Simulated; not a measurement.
# Monolayer RuS2 (1T type, a generated structure): relaxation and tunnelling images, part 2 of 3

Aim: relax monolayer RuS2 (1T type, a generated structure), then simulate its STM images at several biases.

DFT PBE+D3(BJ), scalar-relativistic, plane waves, PAW. The steps go on from the part before.

## 4. Relaxing the atoms

Input file input.yaml:

```yaml
crystal:
  lattice:
    - [3.3052859896, 0.0, 0.0]
    - [-1.6526429948, 2.8624616338, 0.0]
    - [0.0, 0.0, 22.8615076664]
  atoms:
    - { symbol: Ru, position: [0.0, 0.0, 0.5000000002], spin: 1.3 }
    - { symbol: S, position: [0.3333333333, 0.6666666667, 0.5625835292], spin: 0.23 }
    - { symbol: S, position: [0.6666666667, 0.3333333333, 0.4374164708], spin: 0.23 }
basis:
  ecutwfc: 420.0
  fft_grid_basis: typed
kpoints:
  mp_grid: { grid: [9, 9, 1] }
hamiltonian:
  xc: pbe
  dispersion: d3bj
  pseudopotentials: { kind: paw }
scf:
  occupations: { method: gaussian, width: 0.05 }
output:
  forces: true
  eigenvalues: true
  populations: true
efield:
  axis: 3
  dipole_correction: true
  ramp_width: 0.04
magnetization:
  spin_polarized: true
relax:
  adjacent_minimum: "off"
  f_tol: 0.04
  max_steps: 40
```

Command:

```console
> dft run input.yaml --threads 1 --pin off --max-ram 2211MiB --backend cpu --events-out ev --progress --plain --runs-dir out
```

The log of the run:

```text
Warning: RAYON_NUM_THREADS=1 ignored (pool sized by the plan → 1); use --threads N
Engine: dft, aarch64-unknown-linux-gnu
Pseudopotentials: kind: paw
Pseudopotential: Ru, paw, valence charge 16, recommended cutoff 420 eV (normal), Ru.paw
Pseudopotential: S, paw, valence charge 6, recommended cutoff 420 eV (normal), S.paw
Functional definition: PBE
  parameter kappa = 0.804
  parameter beta = 0.06672455060314922
  exchange = pbe_x(kappa = kappa, mu = beta*pi^2/3)
  correlation = pbe_c(beta = beta)
Crystal: 3 atoms, lattice volume = 216.299 Å³
Basis set: ecut = 420 eV, 4277 PW (Γ), exchange–correlation on 48×48×320 points (8 copies of the dense FFT grid, shifted against one another)
Bands: 19, of which v1, the nominal top of the filled ones, is band 14 counted from 1 (13 counted from 0)
Symmetry: 6 space group operations
k-points: 12 of 81 (time reversal used)
Non-local potential: Ru, projectors of the file, l = 0: 3, l = 1: 2, l = 2: 2, l = 3: 1
Non-local potential: S, projectors of the file, l = 0: 2, l = 1: 2, l = 2: 2
PAW form: soft (Blöchl's): semilocal exchange-correlation on the pseudo side does not see the compensation charge
PAW one-centre angular grid: Ru, 590 points (default); XC on 64 Gauss nodes
PAW one-centre angular grid: S, 110 points (default); XC on 64 Gauss nodes
Initial density: superposition of atomic densities (neutral atoms: chi_scale 0, normalization atom)
Starting moments: Σ|m| = 1.76 μB on 3 of 3 sites
Initial wavefunctions: pseudopotential atomic-orbital guess
Functional: x = pbe(κ = 0.804, μ = 0.2195149727645171), c = pbe(β = 0.06672455060314922)
SCF iter   1: F=—  HF=-7683.859461 eV  |F-HF|=—  |Δ(HF+E_count)|=         —  Δρ=1.88e-2 (↑1.88e-2 ↓1.64e-2)  dr2=2.28e0  dr2_m=8.21e-2  M=1.741 μB ∫|m|=1.742 μB  β_m=1.00  ethr=3.10e-3  p=0.000 e·Å  D=2.36e-14 V/Å  ΔV_dip=-0.00 eV  dr2_dipole=3.14e-9  V_vac-E_F(+/−)=5.31/5.31 eV  ⟨swp⟩=10.1  Hψ=3162  notcnv=0
Mixer restart at iter 1: flushing history
efield: sawtooth ramp at fractional position 0.9800 (placed from the atoms, in the widest stretch of the axis that holds none; the zero of the levels goes with the place), width 0.0400; the density the first Hamiltonian is built on has a dipole p = 0.000 e·Å; the dipole correction subtracts the counter field D = 2.36e-14 V/Å, which shifts the + side's vacuum level by -0.00 eV against the − side's; the planar-averaged density in the ramp window peaks in size at 3.4e-7 e/Å³
preconditioner: auto → LDOS  [metal: Δε(μ)=0.015 eV  Ē_g=8.954 eV  σ=0.050 eV  W_gap=0.17  n_scr=14 (ndim 8)  ℏωp=11.3 eV  f_vac=0.708  D(μ)=3.87/eV (n_scr^D=12)]
spin=Collinear: LDOS preconditioning applied to the charge; magnetization (m = ρ↑ − ρ↓) channel mixes plain (no charge-response kernel on spin).
SCF iter   2: F=—  HF=-7683.776760 eV  |F-HF|=—  |Δ(HF+E_count)|=   8.27e-2  Δρ=1.02e-2 (↑9.78e-3 ↓1.02e-2)  dr2=7.44e-1  dr2_m=6.73e-3  M=1.831 μB ∫|m|=1.836 μB  β_m=1.00  ethr=3.10e-3  p=-0.000 e·Å  D=-1.67e-5 V/Å  ΔV_dip=0.00 eV  dr2_dipole=2.38e-8  V_vac-E_F(+/−)=5.32/5.31 eV  ⟨swp⟩=2.4  Hψ=975  notcnv=0  defer=17  κ⁻¹=1.0e0(r=1)
preconditioner: auto → none  [insulator: Δε(μ)=0.053 eV  Ē_g=8.823 eV  σ=0.050 eV  W_gap=0.54  n_scr=14 (ndim 8)  ℏωp=11.3 eV  f_vac=0.709  D(μ)=2.90/eV (n_scr^D=10)  ε∞_Penn≈2.6]
density mixer auto → broyden: gapped, with few screened modes (density of states about μ 1.50 of a free-electron gas's, 14 screened modes)
SCF iter   3: F=—  HF=-7683.974639 eV  |F-HF|=—  |Δ(HF+E_count)|=   1.98e-1  Δρ=3.77e-3 (↑3.25e-3 ↓3.77e-3)  dr2=3.14e-2  dr2_m=2.66e-3  M=1.847 μB ∫|m|=1.860 μB  β_m=1.00  ethr=2.66e-3  p=0.000 e·Å  D=1.10e-4 V/Å  ΔV_dip=-0.00 eV  dr2_dipole=3.25e-7  V_vac-E_F(+/−)=5.68/5.68 eV  ⟨swp⟩=2.2  Hψ=799  notcnv=0  defer=17  κ⁻¹=4.9e-2(r=2)
SCF iter   4: F=—  HF=-7684.010169 eV  |F-HF|=—  |Δ(HF+E_count)|=         —  Δρ=2.48e-3 (↑2.25e-3 ↓2.48e-3)  dr2=2.23e-2  dr2_m=1.24e-3  M=1.911 μB ∫|m|=1.921 μB  β_m=1.00  ethr=1.12e-4  p=-0.000 e·Å  D=-1.39e-4 V/Å  ΔV_dip=0.00 eV  dr2_dipole=8.42e-7  V_vac-E_F(+/−)=5.66/5.66 eV  ⟨swp⟩=2.6  Hψ=961  notcnv=0  defer=19  κ⁻¹=4.9e-2(r=2)
SCF iter   5: F=—  HF=-7684.038604 eV  |F-HF|=—  |Δ(HF+E_count)|=   2.84e-2  Δρ=1.42e-3 (↑1.18e-3 ↓1.42e-3)  dr2=7.68e-3  dr2_m=5.41e-4  M=1.936 μB ∫|m|=1.947 μB  β_m=1.00  ethr=7.97e-5  p=0.000 e·Å  D=1.67e-4 V/Å  ΔV_dip=-0.00 eV  dr2_dipole=7.86e-7  V_vac-E_F(+/−)=5.71/5.71 eV  ⟨swp⟩=2.2  Hψ=635  notcnv=0  defer=19  κ⁻¹=1.9e-3(r=3)
SCF iter   6: F=—  HF=-7684.056774 eV  |F-HF|=—  |Δ(HF+E_count)|=   1.82e-2  Δρ=4.61e-4 (↑3.59e-4 ↓4.61e-4)  dr2=7.02e-4  dr2_m=5.59e-5  M=1.959 μB ∫|m|=1.970 μB  β_m=1.00  ethr=2.74e-5  p=-0.001 e·Å  D=-5.52e-4 V/Å  ΔV_dip=0.01 eV  dr2_dipole=1.12e-5  V_vac-E_F(+/−)=5.77/5.76 eV  ⟨swp⟩=2.6  Hψ=885  notcnv=0  defer=19  κ⁻¹=1.7e-4(r=4)
SCF iter   7: F=—  HF=-7684.058503 eV  |F-HF|=—  |Δ(HF+E_count)|=   1.73e-3  Δρ=3.09e-4 (↑2.28e-4 ↓3.09e-4)  dr2=7.03e-4  dr2_m=1.82e-5  M=1.964 μB ∫|m|=1.976 μB  β_m=1.00  ethr=2.51e-6  p=0.002 e·Å  D=1.30e-3 V/Å  ΔV_dip=-0.03 eV  dr2_dipole=6.05e-5  V_vac-E_F(+/−)=5.74/5.77 eV  ⟨swp⟩=2.6  Hψ=790  notcnv=0  defer=19  κ⁻¹=1.2e-4(r=5)
SCF iter   8: F=—  HF=-7684.059564 eV  |F-HF|=—  |Δ(HF+E_count)|=   1.06e-3  Δρ=1.52e-4 (↑1.38e-4 ↓1.52e-4)  dr2=1.91e-4  dr2_m=8.79e-6  M=1.968 μB ∫|m|=1.980 μB  β_m=1.00  ethr=2.51e-6  p=-0.000 e·Å  D=-1.48e-4 V/Å  ΔV_dip=0.00 eV  dr2_dipole=8.15e-7  V_vac-E_F(+/−)=5.76/5.76 eV  ⟨swp⟩=2.3  Hψ=680  notcnv=0  defer=19  κ⁻¹=2.1e-5(r=6)
SCF iter   9: F=—  HF=-7684.059869 eV  |F-HF|=—  |Δ(HF+E_count)|=   3.05e-4  Δρ=6.10e-5 (↑4.45e-5 ↓6.10e-5)  dr2=5.57e-6  dr2_m=2.23e-6  M=1.970 μB ∫|m|=1.982 μB  β_m=1.00  ethr=6.82e-7  p=0.000 e·Å  D=2.10e-5 V/Å  ΔV_dip=-0.00 eV  dr2_dipole=1.45e-8  V_vac-E_F(+/−)=5.76/5.76 eV  ⟨swp⟩=2.4  Hψ=829  notcnv=0  defer=19  κ⁻¹=1.0e-5(r=7)
SCF iter  10: F=—  HF=-7684.059898 eV  |F-HF|=—  |Δ(HF+E_count)|=   2.82e-5  Δρ=2.26e-5 (↑1.72e-5 ↓2.26e-5)  dr2=1.15e-6  dr2_m=6.32e-8  M=1.971 μB ∫|m|=1.983 μB  β_m=1.00  ethr=1.99e-8  p=-0.000 e·Å  D=-2.02e-6 V/Å  ΔV_dip=0.00 eV  dr2_dipole=1.63e-10  V_vac-E_F(+/−)=5.76/5.76 eV  ⟨swp⟩=2.5  Hψ=949  notcnv=0  defer=19  κ⁻¹=8.8e-7(r=8)
SCF iter  11: F=-7684.059900 eV  HF=-7684.059904 eV  |F-HF|=3.60e-6  |Δ(HF+E_count)|=   6.28e-6  Δρ=3.65e-5 (↑9.13e-6 ↓3.65e-5)  dr2=5.44e-6  dr2_m=5.47e-7  M=1.972 μB ∫|m|=1.984 μB  ethr=4.09e-9  p=0.000 e·Å  D=4.03e-7 V/Å  ΔV_dip=-0.00 eV  dr2_dipole=2.36e-11  V_vac-E_F(+/−)=5.76/5.76 eV  ⟨swp⟩=6.5  Hψ=2170  notcnv=0
SCF 1 converged in 11 iterations: F = -7684.059900 eV  dr2 = 5.44e-6
relax step   1: F+E_penalty+E_count = -7684.05990020 eV  Δ(F+E_penalty+E_count) = +0.000e0 eV  max|allowed force component| = 2.222e-2 eV/Å  Δτ_max = 0.0000 Å  (11 SCF iters, dr2 threshold 4.00e-5 eV, accepted)
Initial density: handed on by an earlier stage of this run
Starting moments: Σ|m| = 1.76 μB on 3 of 3 sites; this step starts from the density that it was given
Initial wavefunctions: those handed on with the density
iter 1 solved again at ethr=7.30e-10 eV; its pass at ethr=3.10e-3 eV (dr2=2.04e-7 eV) is discarded
SCF iter   1: F=—  HF=-7684.059902 eV  |F-HF|=—  |Δ(HF+E_count)|=         —  Δρ=8.80e-6 (↑8.80e-6 ↓7.76e-6)  dr2=2.04e-7  dr2_m=2.21e-8  M=1.971 μB ∫|m|=1.983 μB  β_m=1.00  ethr=7.30e-10  p=0.000 e·Å  D=4.03e-7 V/Å  ΔV_dip=-0.00 eV  dr2_dipole=8.73e-12  V_vac-E_F(+/−)=5.76/5.76 eV  ⟨swp⟩=1.0  Hψ=1488  notcnv=0
efield: sawtooth ramp at fractional position 0.9800 (handed on by an earlier solve), width 0.0400; the density the first Hamiltonian is built on has a dipole p = 0.000 e·Å; the dipole correction subtracts the counter field D = 4.03e-7 V/Å, which shifts the + side's vacuum level by -0.00 eV against the − side's; the planar-averaged density in the ramp window peaks in size at 3.1e-7 e/Å³
preconditioner: auto → none  [insulator: Δε(μ)=0.065 eV  Ē_g=8.817 eV  σ=0.050 eV  W_gap=0.65  n_scr=14 (ndim 8)  ℏωp=11.3 eV  f_vac=0.715  D(μ)=1.28/eV (n_scr^D=6)  ε∞_Penn≈2.6]
SCF iter   2: F=—  HF=-7684.059903 eV  |F-HF|=—  |Δ(HF+E_count)|=   5.83e-7  Δρ=6.33e-6 (↑5.43e-6 ↓6.33e-6)  dr2=1.01e-7  dr2_m=1.06e-8  M=1.971 μB ∫|m|=1.983 μB  β_m=1.00  ethr=7.29e-10  p=-0.000 e·Å  D=-7.44e-7 V/Å  ΔV_dip=0.00 eV  dr2_dipole=1.94e-11  V_vac-E_F(+/−)=5.76/5.76 eV  ⟨swp⟩=1.6  Hψ=567  notcnv=0  κ⁻¹=1.0e0(r=1)
density mixer auto → broyden: gapped, with few screened modes (density of states about μ 1.39 of a free-electron gas's, 14 screened modes)
SCF iter   3: F=—  HF=-7684.059903 eV  |F-HF|=—  |Δ(HF+E_count)|=   5.65e-7  Δρ=4.70e-6 (↑3.18e-6 ↓4.70e-6)  dr2=5.10e-8  dr2_m=5.82e-9  M=1.971 μB ∫|m|=1.983 μB  β_m=1.00  ethr=3.62e-10  p=0.000 e·Å  D=1.34e-6 V/Å  ΔV_dip=-0.00 eV  dr2_dipole=6.05e-11  V_vac-E_F(+/−)=5.76/5.76 eV  ⟨swp⟩=2.7  Hψ=793  notcnv=0  κ⁻¹=1.4e-1(r=2)
SCF iter   4: F=—  HF=-7684.059904 eV  |F-HF|=—  |Δ(HF+E_count)|=   6.49e-7  Δρ=2.43e-6 (↑1.33e-6 ↓2.43e-6)  dr2=2.74e-8  dr2_m=1.45e-9  M=1.971 μB ∫|m|=1.983 μB  β_m=1.00  ethr=1.82e-10  p=-0.000 e·Å  D=-6.26e-6 V/Å  ΔV_dip=0.00 eV  dr2_dipole=1.42e-9  V_vac-E_F(+/−)=5.76/5.76 eV  ⟨swp⟩=2.0  Hψ=783  notcnv=0  κ⁻¹=8.6e-2(r=3)
SCF iter   5: F=—  HF=-7684.059904 eV  |F-HF|=—  |Δ(HF+E_count)|=   1.27e-7  Δρ=1.77e-6 (↑1.09e-6 ↓1.77e-6)  dr2=1.54e-8  dr2_m=6.70e-10  M=1.971 μB ∫|m|=1.983 μB  β_m=1.00  ethr=9.78e-11  p=0.000 e·Å  D=3.09e-6 V/Å  ΔV_dip=-0.00 eV  dr2_dipole=3.51e-10  V_vac-E_F(+/−)=5.76/5.76 eV  ⟨swp⟩=2.5  Hψ=694  notcnv=0  κ⁻¹=1.3e-2(r=4)
SCF iter   6: F=—  HF=-7684.059904 eV  |F-HF|=—  |Δ(HF+E_count)|=   1.41e-7  Δρ=6.37e-7 (↑6.37e-7 ↓5.94e-7)  dr2=1.94e-9  dr2_m=6.19e-12  M=1.971 μB ∫|m|=1.983 μB  β_m=1.00  ethr=5.52e-11  p=-0.000 e·Å  D=-3.40e-7 V/Å  ΔV_dip=0.00 eV  dr2_dipole=3.29e-12  V_vac-E_F(+/−)=5.76/5.76 eV  ⟨swp⟩=2.8  Hψ=838  notcnv=0  κ⁻¹=2.3e-3(r=5)
iter 7 did not close the SCF: its close was put off for a magnetic moment that had not settled (scf_convergence_deferred on its scf_iter line)
SCF iter   7: F=-7684.059904 eV  HF=-7684.059904 eV  |F-HF|=6.29e-8  |Δ(HF+E_count)|=   4.08e-8  Δρ=3.26e-6 (↑1.08e-6 ↓3.26e-6)  dr2=7.39e-8  dr2_m=3.84e-9  M=1.971 μB ∫|m|=1.983 μB  β_m=1.00  ethr=6.93e-12  p=0.000 e·Å  D=6.45e-8 V/Å  ΔV_dip=-0.00 eV  dr2_dipole=1.80e-13  V_vac-E_F(+/−)=5.76/5.76 eV  ⟨swp⟩=3.2  Hψ=1896  notcnv=0  κ⁻¹=2.8e-4(r=6)
SCF iter   8: F=-7684.059904 eV  HF=-7684.059904 eV  |F-HF|=2.37e-9  |Δ(HF+E_count)|=   6.34e-9  Δρ=8.14e-7 (↑3.13e-7 ↓8.14e-7)  dr2=4.76e-9  dr2_m=2.05e-10  M=1.971 μB ∫|m|=1.983 μB  ethr=6.93e-12  p=-0.000 e·Å  D=-4.57e-8 V/Å  ΔV_dip=0.00 eV  dr2_dipole=1.61e-13  V_vac-E_F(+/−)=5.76/5.76 eV  ⟨swp⟩=1.6  Hψ=1481  notcnv=0
SCF 2 converged in 8 iterations: F = -7684.059904 eV  dr2 = 4.76e-9
relax step   2: F+E_penalty+E_count = -7684.05990422 eV  Δ(F+E_penalty+E_count) = -4.014e-6 eV  max|allowed force component| = 2.207e-2 eV/Å  Δτ_max = 0.0000 Å  (8 SCF iters, accepted)
SCF converged after 8 iterations
Stability not checked: this state was not tested for a lower state beside it, because the mixer in use, unlike msr1, does not test its closes by its own steps (another_mixer; see scf.mixing.algorithm and scf.lower_state_search)
Magnetization: 1.9714 μB (14.9857 up, 13.0143 down)
Absolute magnetization: 1.9827 μB (∫|ρ↑−ρ↓|, with the PAW one-centre terms)
Spin contamination: 0.0042 ħ² per cell (⟨S²⟩ above its minimum at these occupations)
Per-site moments (μB) at R_I (Å): [(1.1886191013760452, 0.9838531444599016), (0.21033764394669402, 0.9838531444599016), (0.21033765737429647, 0.9838531467227074)]
Free energy (F): -7684.059904 eV
Harris-Foulkes:  -7684.059904 eV  (|F-HF|=2.37e-9)
Internal energy: -7684.058317 eV  (E = F + TS)
E sigma→0 (E₀):  -7684.059110 eV
Entropy (-TS):   -0.001588 eV (-0.529 meV/atom)
Fermi energy:    -1.807075 eV
Dipole field:    D = 0.000000 V/Å  (p = 0.000001 e·Å, saw-weighted, corrected)
Work function:   Φ+ = 5.7638 eV   Φ− = 5.7638 eV
Levels:          The Fermi level and band energies are counted from a zero that moves with the ramp; work functions are not
--- Per-component energies (eV) ---
  E_band       = -555.083568
  E_kinetic    = 725.666921
  E_local      = -22190.797838  (includes V_loc(G=0)·N_el)
  E_nonlocal   = 401.896680
  E_hartree    = 10576.122049
  E_xc         = -383.221165
  E_vxc        = -411.999426  (∫ρ·V_xc dr)
  E_paw        = -4661.792433  (= ΣΔE_a)
  E_vpaw       = -232.099748  (= ΣTr[D̂ρ^β])
  E_aug_tail   = -0.000177  (compensation charges beyond the density's cutoff)
  E_efield     = 0.000000  (sawtooth field / dipole correction)
  E_vefield    = 0.000000  (∫n·V_field dr)
  E_ewald      = 7848.877337
  E_disp       = -0.809690  (pairwise vdW)
  E_smearing   = -0.001588  (= −TS)
  E_closure    = -0.000000  (closes the sum)
  Σ components = -7684.059904   (vs F -7684.059904, Δ=0.00e0)
--- Forces (eV/Å), atoms counted from 1 ---
  atom   1  Ru     0.00000000    -0.00000000    -0.00000003
  atom   2  S      0.00000000    -0.00000000     0.02207451
  atom   3  S      0.00000000     0.00000000    -0.02207461
  max |Σ_I F_I| component: 1.33e-7 eV/Å
--- Band table (eV; the first three rows and the last of 24) ---
  k-point 0 ↑: bands = ["-75.3089", "-45.3669", "-45.3669", "-45.1933", "-16.1632", "-14.7891", "-7.6944", "-6.5731", "-6.5731", "-4.1573", "-4.1573", "-3.7236", "-2.8965", "-2.0200", "-2.0200", "1.0556", "1.0556", "3.2920", "3.5092"]
  k-point 1 ↑: bands = ["-75.3080", "-45.3790", "-45.3699", "-45.1913", "-15.9984", "-14.7534", "-7.5011", "-6.7993", "-6.4734", "-4.5527", "-4.3560", "-3.4266", "-3.1911", "-1.9936", "-1.8772", "0.4420", "0.9105", "3.5632", "3.7399"]
  k-point 2 ↑: bands = ["-75.3057", "-45.4096", "-45.3773", "-45.1862", "-15.5476", "-14.6585", "-7.2395", "-6.8606", "-6.2858", "-5.6909", "-4.5837", "-3.6200", "-3.2024", "-1.9607", "-1.8413", "-0.1080", "0.7512", "4.2219", "4.3842"]
  k-point 11 ↓: bands = ["-74.3295", "-44.3368", "-44.3368", "-44.3171", "-13.9659", "-13.9659", "-6.7911", "-6.7911", "-6.5022", "-5.0618", "-5.0618", "-4.6904", "-2.0503", "-1.3374", "-1.3374", "0.7698", "0.7698", "5.5777", "6.6860"]
--- Relaxed structure (2 steps of the walk, 2 accepted, 0 SCFs on fresh bases) ---
  F+E_penalty+E_count = -7684.05990422 eV   max|allowed force component| = 2.207e-2 eV/Å
  atoms:
    - { symbol: Ru, position: [0.0, 0.0, 0.5000000001999999] }
    - { symbol: S, position: [0.3333333333333333, 0.6666666666666666, 0.5625835291999999] }
    - { symbol: S, position: [0.6666666666666666, 0.3333333333333333, 0.4374164708] }
--- Löwdin populations: 3 sites ---
  site symbol       q [e]    m [muB]
     0     Ru     15.5250     1.3043
     1      S      6.1446     0.3322
     2      S      6.1446     0.3322
  spilling = 0.006635 (of n_electrons = 28.000000)
```

It took 21 s on 1 thread of Arm Neoverse V2, shared host; peak memory 0.45 GiB.

Relaxation path:

| step | E - E(step 1) (eV/cell) | largest force component (eV/Å) |
| --- | --- | --- |
| 1 | 0.0000 | 0.0222 |
| 2 | 0.0000 | 0.0221 |

Step 1 is the start.

Read from this run: work function 5.76 eV.

(Part 2 of 3 ends here.)
